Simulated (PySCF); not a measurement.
# C5H10O2 (tetrahydrofurfuryl alcohol): the cost of one run

Programs: PySCF 2.14.0, with density-fitted response routines of our own. Each step states its level of theory. These are calculated values for one molecule in the gas phase, unless marked as measured. Atoms are numbered from 0 throughout.

## Step 1: Starting geometry

17 atoms, charge 0, multiplicity 1; geometry from: GFN2-xTB.

Bonds of the start (Å): O0–C1 1.40, C1–C2 1.53, C2–C3 1.54, C3–C4 1.53, C4–C5 1.53, C5–O6 1.41, O6–C2 1.43, O0–H7 0.97, C1–H8 1.09, C1–H9 1.10, C2–H10 1.10, C3–H11 1.09, C3–H12 1.09, C4–H13 1.09, C4–H14 1.09, C5–H15 1.09, C5–H16 1.10.

## Step 2: Geometry optimisation at PBE0-D3(BJ)/def2-SVP

What the job is given:

```
{"job": {"xc": "PBE0", "basis": "def2-SVP", "d3": "d3bj", "grid": 1, "kind": "geom"}, "charge": 0, "multiplicity": 1}
O      2.872403     0.176665     0.115155
C      1.747046    -0.604849    -0.183464
C      0.512551    -0.120447     0.589144
C     -0.741652    -0.966237     0.310896
C     -1.821937     0.083088     0.046124
C     -0.991106     1.223381    -0.537403
O      0.210869     1.220559     0.203439
H      2.595475     1.100944     0.064551
H      1.990568    -1.631920     0.097822
H      1.532240    -0.570736    -1.263106
H      0.762810    -0.090610     1.657304
H     -0.984406    -1.618264     1.146061
H     -0.582325    -1.579895    -0.577068
H     -2.596560    -0.262144    -0.634283
H     -2.280851     0.400810     0.982728
H     -1.446501     2.208034    -0.424575
H     -0.785622     1.043650    -1.603235
```

Launch:

```console
$ OMP_NUM_THREADS=1 python probes_run.py task.json out
```

This one command runs all jobs of the session in turn.

Q: Estimate the wall time and peak memory of this first job on 1 thread of Intel Xeon Platinum 8488C, shared host.

About 1.7 min, with a peak of 0.6 GiB.
